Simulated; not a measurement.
**CH7BO2Si: vertical spin-state energies, by script**

Which spin state of CH7BO2Si lies lowest at this geometry? Aim: vertical spin-state energies, for CH7BO2Si, run from a script. SMILES: CB(O)O[SiH3].

Program: an electronic-structure code, driven from Python. Level of theory: r2SCAN/cc-pVDZ. These are calculated values, not measurements.

**1. Starting point**

Bond lengths: C1–B2 1.551 Å, B2–O3 1.434 Å, B2–O4 1.507 Å, O4–Si5 1.716 Å, C1–H6 1.138 Å, C1–H7 1.066 Å, C1–H8 1.159 Å, O3–H9 0.974 Å, Si5–H10 1.449 Å, Si5–H11 1.460 Å, Si5–H12 1.487 Å. Angles (14 of 17 angles, heavy atoms first): C1–B2–O3 117.5°, C1–B2–O4 124.3°, O3–B2–O4 118.1°, B2–O4–Si5 105.5°, B2–C1–H6 110.2°, B2–C1–H7 112.7°, B2–C1–H8 107.2°, B2–O3–H9 108.3°, O4–Si5–H10 106.9°, O4–Si5–H11 111.3°, O4–Si5–H12 107.3°, H6–C1–H7 111.8°, H6–C1–H8 104.6°, H7–C1–H8 110.1°.

No structure file is read: the coordinates are typed or built in the script.

**2. The script**

The input, spin_ch7bo2si.py:

```python
"""Gap between spin states of CH7BO2Si at one geometry."""

import logging
import sys
import warnings

import dft as az

logging.basicConfig(stream=sys.stdout, format="%(levelname)s %(message)s")
log = logging.getLogger("dft_job")
log.setLevel(logging.INFO)

SETTINGS = {
    "basis_set": "cc-pVDZ",
    "functional": "r2scan",
}

warnings.simplefilter("ignore", az.DeckWarning)

geometry_ang = [
    ("C", (-1.5626, -0.2007, 0.7158)),
    ("B", (-0.0816, 0.2499, 0.8085)),
    ("O", (0.7097, -0.2884, 1.8769)),
    ("O", (0.5582, 1.2609, -0.1081)),
    ("Si", (1.1403, 0.361, -1.4486)),
    ("H", (-2.1308, 0.1258, 1.6461)),
    ("H", (-1.6631, -1.2471, 0.5383)),
    ("H", (-2.0493, 0.3986, -0.1485)),
    ("H", (1.1503, -1.0949, 1.5555)),
    ("H", (1.7035, 1.3143, -2.383)),
    ("H", (0.0717, -0.4166, -2.0691)),
    ("H", (2.2306, -0.518, -0.9499)),
]
system = az.Crystal.molecule()
for symbol, xyz in geometry_ang:
    system = system.atom(symbol, xyz)

job = system.calculation().basis(gaussian=SETTINGS["basis_set"]).functional(SETTINGS["functional"])
found = {}
for unpaired in [0, 2, 4]:
    r = job.spin("collinear", total=unpaired).run().report
    s = unpaired / 2
    found[unpaired] = r["free_energy_ev"]
    log.info(f"2S+1 = {unpaired + 1}: E = {found[unpaired]:.5f} eV, <S^2> = {abs(r['mean_field']['state']['spin_squared']):.3f} (pure state {s * (s + 1):.2f})")
lowest = min(found, key=found.get)
for unpaired, e in found.items():
    log.info(f"multiplicity {unpaired + 1}: {23.060548 * (e - found[lowest]):.1f} kcal/mol above the lowest")
```

**3. The input behind the calls**

The package turns the script's settings into the engine's input (first run):

```yaml
crystal:
  periodic: [false, false, false]
  atoms:
    - { symbol: C, position_ang: [-1.5626, -0.2007, 0.7158] }
    - { symbol: B, position_ang: [-0.0816, 0.2499, 0.8085] }
    - { symbol: O, position_ang: [0.7097, -0.2884, 1.8769] }
    - { symbol: O, position_ang: [0.5582, 1.2609, -0.1081] }
    - { symbol: Si, position_ang: [1.1403, 0.361, -1.4486] }
    - { symbol: H, position_ang: [-2.1308, 0.1258, 1.6461] }
    - { symbol: H, position_ang: [-1.6631, -1.2471, 0.5383] }
    - { symbol: H, position_ang: [-2.0493, 0.3986, -0.1485] }
    - { symbol: H, position_ang: [1.1503, -1.0949, 1.5555] }
    - { symbol: H, position_ang: [1.7035, 1.3143, -2.383] }
    - { symbol: H, position_ang: [0.0717, -0.4166, -2.0691] }
    - { symbol: H, position_ang: [2.2306, -0.518, -0.9499] }
basis:
  gaussian:
    orbitals: cc-pVDZ
hamiltonian:
  xc: r2scan
magnetization:
  spin_polarized: true
  initial_magnetization: 0.0
```

**4. Launch**

On the command line:

```
$ python spin_ch7bo2si.py
```

The program printed:

```text
INFO 2S+1 = 1: E = -13797.89639 eV, <S^2> = 0.000 (pure state 0.00)
INFO 2S+1 = 3: E = -13792.53079 eV, <S^2> = 2.007 (pure state 2.00)
INFO 2S+1 = 5: E = -13786.24145 eV, <S^2> = 6.013 (pure state 6.00)
INFO multiplicity 1: 0.0 kcal/mol above the lowest
INFO multiplicity 3: 123.7 kcal/mol above the lowest
INFO multiplicity 5: 268.8 kcal/mol above the lowest
```

Wall time 1.7 min (1 thread of Arm Neoverse V2, shared host); peak memory 0.41 GiB.

**5. Inputs of later runs**

The engine's inputs for the other runs:

Run 2, against run 1:

```diff
@@ -23 +23 @@
-  initial_magnetization: 0.0
+  initial_magnetization: 2.0
```

Run 3, against run 1:

```diff
@@ -23 +23 @@
-  initial_magnetization: 0.0
+  initial_magnetization: 4.0
```

**6. What each run gave**

From the records of these 3 runs:

| run | 2S+1 | energy from run 1 (eV) | <S²> | SCF cycles | CPU time (s) |
| --- | --- | --- | --- | --- | --- |
| 1 | 1 | 0.0000 | 0.00 | 18 | 12 |
| 2 | 3 | 5.3656 | 2.01 | 53 | 59 |
| 3 | 5 | 11.6549 | 6.01 | 70 | 33 |

**7. What came out**

| quantity | value |
| --- | --- |
| runs compared | 3 |
| lowest | run 1 (2S+1 = 1) |
| next above it by | 5.366 eV |

In order: multiplicity 1 (+0.00 eV), multiplicity 3 (+5.37 eV) and multiplicity 5 (+11.65 eV), all at the one geometry. The geometry is a force-field or estimated start, not a minimum of this method, and the basis set is short of its limit. All parts are taken at fixed geometry, without zero-point energy.
